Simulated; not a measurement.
# Ba3Hg: candidate structures, part 2 of 3

2 trial structures of Ba3Hg are relaxed, then compared.

DFT PBE, scalar-relativistic, plane waves, PAW. The steps go on from the part before.

## Step 4: The relaxation (candidate A)

File input.yaml:

```yaml
crystal:
  lattice:
    - [-2.738591884, 2.738591884, 6.0869998613]
    - [2.738591884, -2.738591884, 6.0869998613]
    - [2.738591884, 2.738591884, -6.0869998613]
  atoms:
    - { symbol: Ba, position: [0.5, 0.5, 0.0] }
    - { symbol: Ba, position: [0.25, 0.75, 0.5] }
    - { symbol: Ba, position: [0.75, 0.25, 0.5] }
    - { symbol: Hg, position: [0.0, 0.0, 0.0] }
basis:
  ecutwfc: 420
kpoints:
  mp_grid: { grid: [12, 12, 12] }
hamiltonian:
  xc: pbe
scf:
  occupations: { method: gaussian, width: 0.1 }
output:
  forces: true
  stress: true
  eigenvalues: true
relax:
  adjacent_minimum: "off"
  f_tol: 0.01
  max_steps: 80
  cell: { stress_tol: 0.05 }
```

Command:

```
$ dft run input.yaml --threads 1 --pin off --max-ram 2560MiB --backend cpu --events-out ev --progress --plain --runs-dir out
```

What it wrote:

```text
Warning: RAYON_NUM_THREADS=1 ignored (pool sized by the plan → 1); use --threads N
Engine: dft, aarch64-unknown-linux-gnu
Pseudopotentials: kind: paw
Pseudopotential: Ba, paw, valence charge 10, recommended cutoff 420 eV (normal), Ba.paw
Pseudopotential: Hg, paw, valence charge 20, recommended cutoff 420 eV (normal), Hg.paw
Functional definition: PBE
  parameter kappa = 0.804
  parameter beta = 0.06672455060314922
  exchange = pbe_x(kappa = kappa, mu = beta*pi^2/3)
  correlation = pbe_c(beta = beta)
Crystal: 4 atoms, lattice volume = 182.607 Å³
Basis set: ecut = 420 eV, 3573 PW (Γ), exchange–correlation on 100×100×100 points (8 copies of the dense FFT grid, shifted against one another)
Bands: 30, of which v1, the nominal top of the filled ones, is band 25 counted from 1 (24 counted from 0)
Symmetry: 16 space group operations
Space group: I4/mmm (ITA 139), of the structure as read, at distance tolerance 5.7e-5 Å
k-points: 163 of 1728
Non-local potential: Ba, projectors of the file, l = 0: 3, l = 1: 2, l = 2: 2, l = 3: 2
Non-local potential: Hg, projectors of the file, l = 0: 3, l = 1: 2, l = 2: 2, l = 3: 1
PAW form: soft (Blöchl's): semilocal exchange-correlation on the pseudo side does not see the compensation charge
PAW one-centre angular grid: Ba, 194 points (default); XC on 64 Gauss nodes
PAW one-centre angular grid: Hg, 590 points (default); XC on 64 Gauss nodes
Initial density: superposition of atomic densities (neutral atoms: chi_scale 0, normalization atom), corrected by the library's trained network
Initial wavefunctions: pseudopotential atomic-orbital guess
Functional: x = pbe(κ = 0.804, μ = 0.2195149727645171), c = pbe(β = 0.06672455060314922)
SCF iter   1: F=—  HF=-31662.392450 eV  |F-HF|=—  |Δ(HF+E_count)|=         —  Δρ=1.64e-3  dr2=9.72e-3  ethr=1.77e-3  ⟨swp⟩=8.2  Hψ=25626  notcnv=0
preconditioner: auto → Kerker (q_TF=auto, 2.199 Å⁻¹)  [metal: Δε(μ)=0.007 eV  Ē_g=9.982 eV  σ=0.100 eV  W_gap=0.04  n_scr=32 (ndim 8)  ℏωp=16.5 eV  f_vac=0.000  D(μ)=6.73/eV (n_scr^D=44)]
SCF iter   2: F=—  HF=-31662.393076 eV  |F-HF|=—  |Δ(HF+E_count)|=   6.26e-4  Δρ=1.13e-3  dr2=4.85e-3  ethr=1.94e-5  ⟨swp⟩=2.2  Hψ=9993  notcnv=0
SCF iter   3: F=—  HF=-31662.393214 eV  |F-HF|=—  |Δ(HF+E_count)|=   1.37e-4  Δρ=2.85e-4  dr2=3.43e-4  ethr=9.69e-6  ⟨swp⟩=2.2  Hψ=7266  notcnv=0
SCF iter   4: F=—  HF=-31662.393228 eV  |F-HF|=—  |Δ(HF+E_count)|=   1.43e-5  Δρ=9.46e-5  dr2=1.95e-5  ethr=6.86e-7  ⟨swp⟩=2.1  Hψ=8436  notcnv=0
SCF iter   5: F=—  HF=-31662.393233 eV  |F-HF|=—  |Δ(HF+E_count)|=   5.40e-6  Δρ=2.58e-5  dr2=1.41e-6  ethr=3.90e-8  ⟨swp⟩=2.1  Hψ=8990  notcnv=0
SCF iter   6: F=—  HF=-31662.393233 eV  |F-HF|=—  |Δ(HF+E_count)|=   1.32e-7  Δρ=9.13e-6  dr2=1.93e-7  ethr=2.82e-9  ⟨swp⟩=2.0  Hψ=8902  notcnv=0
SCF iter   7: F=-31662.393233 eV  HF=-31662.393233 eV  |F-HF|=3.41e-9  |Δ(HF+E_count)|=   3.58e-8  Δρ=2.11e-6  dr2=1.01e-8  ethr=2.00e-10  ⟨swp⟩=7.4  Hψ=23623  notcnv=0
SCF 1 converged in 7 iterations: F = -31662.393233 eV  dr2 = 1.01e-8
relax step   1: F+E_penalty+E_count = -31662.39323340 eV  Δ(F+E_penalty+E_count) = +0.000e0 eV  max|allowed force component| = 5.204e-18 eV/Å  Δτ_max = 0.0000 Å  P = +0.141 GPa  Ω = 182.607 Å³  (7 SCF iters, dr2 threshold 1.00e-7 eV, accepted)
Crystal: 4 atoms, lattice volume = 183.351 Å³
Basis set: ecut = 420 eV, 3581 PW (Γ), exchange–correlation on 100×100×100 points (8 copies of the dense FFT grid, shifted against one another)
Initial density: handed on by an earlier stage of this run
Initial wavefunctions: those handed on with the density
iter 1 solved again at ethr=1.04e-6 eV; its pass at ethr=3.10e-3 eV (dr2=5.21e-4 eV) is discarded
SCF iter   1: F=—  HF=-31662.394733 eV  |F-HF|=—  |Δ(HF+E_count)|=         —  Δρ=3.10e-4  dr2=5.19e-4  ethr=1.04e-6  ⟨swp⟩=2.8  Hψ=27337  notcnv=0
preconditioner: auto → Kerker (q_TF=auto, 2.197 Å⁻¹)  [metal: Δε(μ)=0.006 eV  Ē_g=10.000 eV  σ=0.100 eV  W_gap=0.04  n_scr=32 (ndim 8)  ℏωp=16.5 eV  f_vac=0.000  D(μ)=6.55/eV (n_scr^D=44)]
SCF iter   2: F=—  HF=-31662.394633 eV  |F-HF|=—  |Δ(HF+E_count)|=   1.00e-4  Δρ=1.51e-4  dr2=1.39e-4  ethr=1.04e-6  ⟨swp⟩=2.0  Hψ=6500  notcnv=0
SCF iter   3: F=—  HF=-31662.394592 eV  |F-HF|=—  |Δ(HF+E_count)|=   4.08e-5  Δρ=4.10e-5  dr2=6.80e-6  ethr=2.77e-7  ⟨swp⟩=2.0  Hψ=8654  notcnv=0
SCF iter   4: F=—  HF=-31662.394591 eV  |F-HF|=—  |Δ(HF+E_count)|=   1.02e-6  Δρ=1.41e-5  dr2=5.79e-7  ethr=1.36e-8  ⟨swp⟩=2.0  Hψ=8580  notcnv=0
SCF iter   5: F=-31662.394591 eV  HF=-31662.394591 eV  |F-HF|=1.16e-8  |Δ(HF+E_count)|=   3.62e-8  Δρ=3.72e-6  dr2=3.14e-8  ethr=4.97e-10  ⟨swp⟩=7.7  Hψ=25212  notcnv=0
SCF 2 converged in 5 iterations: F = -31662.394591 eV  dr2 = 3.14e-8
relax step   2: F+E_penalty+E_count = -31662.39459095 eV  Δ(F+E_penalty+E_count) = -1.358e-3 eV  max|allowed force component| = 1.214e-17 eV/Å  Δτ_max = 0.0000 Å  P = +0.101 GPa  Ω = 183.351 Å³  energy of the carried Pulay correction = -3.786e-5 eV  (5 SCF iters, dr2 threshold 2.48e-7 eV, accepted)
Crystal: 4 atoms, lattice volume = 185.690 Å³
Basis set: ecut = 420 eV, 3645 PW (Γ), exchange–correlation on 100×100×100 points (8 copies of the dense FFT grid, shifted against one another)
iter 1 solved again at ethr=9.73e-6 eV; its pass at ethr=3.10e-3 eV (dr2=4.86e-3 eV) is discarded
SCF iter   1: F=—  HF=-31662.398259 eV  |F-HF|=—  |Δ(HF+E_count)|=         —  Δρ=1.02e-3  dr2=4.94e-3  ethr=9.73e-6  ⟨swp⟩=2.0  Hψ=30847  notcnv=0
preconditioner: auto → Kerker (q_TF=auto, 2.192 Å⁻¹)  [metal: Δε(μ)=0.002 eV  Ē_g=10.014 eV  σ=0.100 eV  W_gap=0.01  n_scr=32 (ndim 8)  ℏωp=16.3 eV  f_vac=0.000  D(μ)=6.18/eV (n_scr^D=36)]
SCF iter   2: F=—  HF=-31662.397238 eV  |F-HF|=—  |Δ(HF+E_count)|=   1.02e-3  Δρ=5.21e-4  dr2=1.41e-3  ethr=9.73e-6  ⟨swp⟩=2.0  Hψ=6970  notcnv=0
SCF iter   3: F=—  HF=-31662.396881 eV  |F-HF|=—  |Δ(HF+E_count)|=   3.57e-4  Δρ=1.32e-4  dr2=6.45e-5  ethr=2.81e-6  ⟨swp⟩=2.0  Hψ=7831  notcnv=0
SCF iter   4: F=—  HF=-31662.396867 eV  |F-HF|=—  |Δ(HF+E_count)|=   1.38e-5  Δρ=4.13e-5  dr2=5.63e-6  ethr=1.29e-7  ⟨swp⟩=2.0  Hψ=9014  notcnv=0
SCF iter   5: F=—  HF=-31662.396868 eV  |F-HF|=—  |Δ(HF+E_count)|=   4.18e-7  Δρ=9.86e-6  dr2=2.35e-7  ethr=1.13e-8  ⟨swp⟩=2.0  Hψ=8978  notcnv=0
SCF iter   6: F=-31662.396868 eV  HF=-31662.396868 eV  |F-HF|=3.97e-9  |Δ(HF+E_count)|=   8.25e-9  Δρ=1.85e-6  dr2=9.97e-9  ethr=3.09e-10  ⟨swp⟩=8.0  Hψ=25401  notcnv=0
SCF 3 converged in 6 iterations: F = -31662.396868 eV  dr2 = 9.97e-9
relax step   3: F+E_penalty+E_count = -31662.39686754 eV  Δ(F+E_penalty+E_count) = -2.277e-3 eV  max|allowed force component| = 1.041e-17 eV/Å  Δτ_max = 0.0000 Å  P = -0.012 GPa  Ω = 185.690 Å³  energy of the carried Pulay correction = -1.559e-4 eV  (6 SCF iters, dr2 threshold 1.54e-7 eV, accepted)
Initial wavefunctions: pseudopotential atomic-orbital guess (no wavefunctions were taken with the density)
iter 1 solved again at ethr=1.37e-7 eV; its pass at ethr=3.10e-3 eV (dr2=6.84e-5 eV) is discarded
SCF iter   1: F=—  HF=-31662.396798 eV  |F-HF|=—  |Δ(HF+E_count)|=         —  Δρ=1.01e-4  dr2=5.38e-7  ethr=1.37e-7  ⟨swp⟩=4.3  Hψ=43386  notcnv=0
preconditioner: auto → Kerker (q_TF=auto, 2.192 Å⁻¹)  [metal: Δε(μ)=0.007 eV  Ē_g=9.989 eV  σ=0.100 eV  W_gap=0.04  n_scr=32 (ndim 8)  ℏωp=16.3 eV  f_vac=0.000  D(μ)=6.13/eV (n_scr^D=36)]
SCF iter   2: F=—  HF=-31662.396957 eV  |F-HF|=—  |Δ(HF+E_count)|=   1.59e-4  Δρ=5.11e-5  dr2=1.31e-7  ethr=1.08e-9  ⟨swp⟩=2.8  Hψ=8815  notcnv=0
SCF iter   3: F=—  HF=-31662.397014 eV  |F-HF|=—  |Δ(HF+E_count)|=   5.71e-5  Δρ=2.06e-6  dr2=8.47e-10  ethr=2.62e-10  ⟨swp⟩=2.0  Hψ=7992  notcnv=0
SCF iter   4: F=—  HF=-31662.397014 eV  |F-HF|=—  |Δ(HF+E_count)|=   7.75e-8  Δρ=2.75e-7  dr2=1.21e-10  ethr=1.00e-12  ⟨swp⟩=8.6  Hψ=28403  notcnv=0
SCF iter   5: F=-31662.397014 eV  HF=-31662.397014 eV  |F-HF|=3.64e-12  |Δ(HF+E_count)|=  3.86e-10  Δρ=7.55e-8  dr2=1.17e-11  ethr=1.00e-12  ⟨swp⟩=4.3  Hψ=17956  notcnv=0
SCF 4 converged in 5 iterations: F = -31662.397014 eV  dr2 = 1.17e-11
relax step   4: F+E_penalty+E_count = -31662.39701435 eV  Δ(F+E_penalty+E_count) = -1.468e-4 eV  max|allowed force component| = 9.541e-18 eV/Å  Δτ_max = 0.0000 Å  P = -0.013 GPa  Ω = 185.690 Å³  stress off target by 1.72e-2 GPa  SCF on the basis re-selected at this cell (its energy is not comparable with the rows above)  (5 SCF iters)
basis re-selected at this cell: Δ(F+E_penalty+E_count) = -1.468e-4 eV, ΔP = -0.000 GPa vs the last step (what re-selecting the basis moved, of the pressure what is left beyond the Pulay correction that the steps carried, after the strain that the cell walked since its last selection, with what the two solves' SCF thresholds leave and, on support functions, any second-order correction that the steps lacked; it is no measure of the basis error at this ecutwfc). This SCF's stress stands 1.72e-2 GPa from its target on what of the cell is left free (relax.cell.stress_tol is 5.00e-2 GPa) and its largest allowed force component is 9.54e-18 eV/Å (relax.f_tol is 1.00e-2 eV/Å): within both
SCF converged after 5 iterations
Free energy (F): -31662.397014 eV
Harris-Foulkes:  -31662.397014 eV  (|F-HF|=3.64e-12)
Internal energy: -31662.366344 eV  (E = F + TS)
E sigma→0 (E₀):  -31662.381679 eV
Entropy (-TS):   -0.030671 eV (-7.668 meV/atom)
Fermi energy:    8.095237 eV
--- Per-component energies (eV) ---
  E_band       = -708.332325
  E_kinetic    = 1106.034625
  E_local      = -4837.603911  (includes V_loc(G=0)·N_el)
  E_nonlocal   = 243.211235
  E_hartree    = 1997.499100
  E_xc         = -722.197913
  E_vxc        = -666.078495  (∫ρ·V_xc dr)
  E_paw        = -25621.805982  (= ΣΔE_a)
  E_vpaw       = -548.894828  (= ΣTr[D̂ρ^β])
  E_aug_tail   = 0.000917  (compensation charges beyond the density's cutoff)
  E_ewald      = -3827.504415
  E_smearing   = -0.030671  (= −TS)
  E_closure    = 0.000000  (closes the sum)
  Σ components = -31662.397014   (vs F -31662.397014, Δ=0.00e0)
--- Forces (eV/Å), atoms counted from 1 ---
  atom   1  Ba     0.00000000     0.00000000    -0.00000000
  atom   2  Ba    -0.00000000     0.00000000     0.00000000
  atom   3  Ba    -0.00000000    -0.00000000     0.00000000
  atom   4  Hg    -0.00000000     0.00000000     0.00000000
  max |Σ_I F_I| component: 1.39e-17 eV/Å
--- Stress (GPa, compression-positive) ---
       -0.010222      -0.000000      -0.000000
       -0.000000      -0.010222      -0.000000
       -0.000000       0.000000      -0.017173
  P = ⅓ Tr σ = -0.0125 GPa (-0.125 kbar)
--- Band table (eV; the first three rows and the last of 163) ---
  k-point 0: bands = ["-106.8076", "-55.2455", "-55.2455", "-55.2008", "-20.7401", "-20.5723", "-20.5680", "-6.2509", "-6.2509", "-6.2499", "-5.8110", "-5.8110", "-5.7560", "-5.5395", "-5.4903", "-5.4903", "1.3149", "1.3482", "1.4136", "1.4152", "1.4152", "3.1674", "6.7350", "7.1483", "8.2617", "8.3975", "8.3975", "9.2247", "9.4883", "9.5070"]
  k-point 1: bands = ["-106.8076", "-55.2455", "-55.2455", "-55.2008", "-20.7345", "-20.5774", "-20.5684", "-6.2942", "-6.2039", "-6.2009", "-5.8584", "-5.8185", "-5.7161", "-5.5513", "-5.5442", "-5.4856", "1.3206", "1.3524", "1.4137", "1.4157", "1.4181", "3.2396", "6.8093", "7.2451", "8.0465", "8.3976", "8.4251", "9.2700", "9.3416", "9.5570"]
  k-point 2: bands = ["-106.8076", "-55.2455", "-55.2455", "-55.2008", "-20.7190", "-20.5913", "-20.5696", "-6.3420", "-6.1459", "-6.0612", "-5.9277", "-5.8521", "-5.6980", "-5.6661", "-5.5596", "-5.4736", "1.3308", "1.3633", "1.4096", "1.4166", "1.4292", "3.4281", "6.8645", "7.5198", "7.7530", "8.4799", "8.6188", "9.0684", "9.1895", "9.4503"]
  k-point 162: bands = ["-106.8076", "-55.2455", "-55.2455", "-55.2008", "-20.7250", "-20.5838", "-20.5724", "-6.2971", "-6.2971", "-5.9831", "-5.8460", "-5.7470", "-5.7297", "-5.7297", "-5.5185", "-5.5185", "1.3161", "1.3314", "1.4014", "1.4014", "1.4132", "3.5719", "6.2514", "6.9773", "8.2859", "8.2859", "8.3162", "8.3521", "9.1216", "9.8352"]
--- Relaxed structure (3 steps of the walk, 3 accepted, 1 SCFs on fresh bases) ---
  F+E_penalty+E_count = -31662.39701435 eV   max|allowed force component| = 9.541e-18 eV/Å   (the final SCF, on the basis selected at the relaxed cell)
  cell:  # Å, volume = 185.6900 Å³
    - [-2.730980803999727, 2.730980803999727, 6.224309255672999]
    - [2.730980803999727, -2.730980803999727, 6.224309255672999]
    - [2.730980803999727, 2.730980803999727, -6.224309255672999]
  atoms:
    - { symbol: Ba, position: [0.5, 0.5, 2.517385158269418e-34] }
    - { symbol: Ba, position: [0.25, 0.75, 0.5] }
    - { symbol: Ba, position: [0.75, 0.25, 0.5] }
    - { symbol: Hg, position: [-4.844151459822373e-35, 2.813468795397982e-34, 2.3309075587347907e-34] }
```

Wall time 4 min (1 thread of Arm Neoverse V1, shared host); peak memory 0.92 GiB.

The steps of the relaxation:

| step | energy from step 1 (eV/cell) | largest force component (eV/Å) | pressure (GPa) | volume (Å³) |
| --- | --- | --- | --- | --- |
| 1 | 0.0000 | 0.0000 | 0.14 | 182.61 |
| 2 | -0.0014 | 0.0000 | 0.10 | 183.35 |
| 3 | -0.0036 | 0.0000 | -0.01 | 185.69 |
| 4 | -0.0038 | 0.0000 | -0.01 | 185.69 |

Step 1 is the start. Step 4 repeats the geometry before it on a plane-wave basis chosen anew for that cell, so its energy need not be comparable with the rows above.

Lengths and angles in the start's conventional setting:

|  | before | after | change |
| --- | --- | --- | --- |
| a (Å) | 5.477 | 5.462 | -0.3 % |
| b (Å) | 5.477 | 5.462 | -0.3 % |
| c (Å) | 12.174 | 12.449 | +2.3 % |
| volume (Å³/atom) | 45.65 | 46.42 | +1.7 % |
| shortest distance (Å) | 3.873 | 3.862 | -0.3 % |
| space group (0.01 Å) | I4/mmm | I4/mmm | same |

The run keeps the 16 symmetry operations of the start, so it could not have lowered the symmetry.

## Step 5: Candidate B: anti-BiF3 (D0_3) type (Fm-3m, No. 225)

The structure is cubic, space group Fm-3m (No. 225). Conventional cell: a = 8.577 Å, b = 8.577 Å, c = 8.577 Å, α = 90.00°, β = 90.00°, γ = 90.00°. Ba (site symmetry m-3m) has 8 Ba at 3.71 Å as nearest neighbours. Ba (site symmetry -43m) is surrounded by 4 Ba at 3.71 Å and 4 Hg at 3.71 Å. Hg (site symmetry m-3m) is surrounded by 8 Ba at 3.71 Å.

```cif
data_structure
_symmetry_space_group_name_H-M 'Fm-3m'
_symmetry_Int_Tables_number 225
_cell_length_a 8.5765
_cell_length_b 8.5765
_cell_length_c 8.5765
_cell_angle_alpha 90.000
_cell_angle_beta 90.000
_cell_angle_gamma 90.000
_cell_volume 630.86
loop_
_atom_site_label
_atom_site_type_symbol
_atom_site_symmetry_multiplicity
_atom_site_Wyckoff_symbol
_atom_site_fract_x
_atom_site_fract_y
_atom_site_fract_z
_atom_site_occupancy
Ba1 Ba 4 b 0.50000 0.00000 0.00000 1
Ba2 Ba 8 c 0.25000 0.75000 0.75000 1
Hg1 Hg 4 a 0.00000 0.00000 0.00000 1
```

## Step 6: Quick check of gap, pressure and forces (candidate B)

File input.yaml:

```yaml
crystal:
  lattice:
    - [0.0, 4.2882529932, 4.2882529932]
    - [4.2882529932, 0.0, 4.2882529932]
    - [4.2882529932, 4.2882529932, 0.0]
  atoms:
    - { symbol: Ba, position: [0.5, 0.5, 0.5] }
    - { symbol: Ba, position: [0.25, 0.25, 0.25] }
    - { symbol: Ba, position: [0.75, 0.75, 0.75] }
    - { symbol: Hg, position: [0.0, 0.0, 0.0] }
basis:
  ecutwfc: 420
kpoints:
  mp_grid: { grid: [4, 4, 4] }
hamiltonian:
  xc: pbe
scf:
  occupations: { method: gaussian, width: 0.1 }
  lower_state_search: "off"
output:
  forces: true
  stress: true
  eigenvalues: true
```

Command:

```
$ dft run input.yaml --threads 1 --pin off --max-ram 2560MiB --backend cpu --events-out ev --progress --plain --runs-dir out
```

What it wrote (excerpt; [...] marks lines left out):

```text
[...]
SCF converged after 7 iterations
Free energy (F): -31662.295174 eV
[...]
E sigma→0 (E₀):  -31662.286779 eV
Entropy (-TS):   -0.016789 eV (-4.197 meV/atom)
Fermi energy:    9.925450 eV
[...]
--- Forces (eV/Å), atoms counted from 1 ---
  atom   1  Ba     0.00000000    -0.00000000     0.00000000
  atom   2  Ba    -0.00000000     0.00000000    -0.00000000
  atom   3  Ba    -0.00000000     0.00000000    -0.00000000
  atom   4  Hg    -0.00000000    -0.00000000    -0.00000000
[...]
--- Stress (GPa, compression-positive) ---
        0.859861      -0.000000      -0.000000
        0.000000       0.859861      -0.000000
        0.000000      -0.000000       0.859861
  P = ⅓ Tr σ = 0.8599 GPa (8.599 kbar)
--- Band table (eV; the first three rows and the last of 8) ---
[...]
```

It took 3 s on 1 thread of Arm Neoverse V1, shared host; peak memory 0.4 GiB.

The probe gives pressure 0.9 GPa, largest force 0.00 eV/Å, gap on this mesh none (metal). By this gap the next run takes a mesh of 10×10×10.

(Part 2 of 3 ends here.)
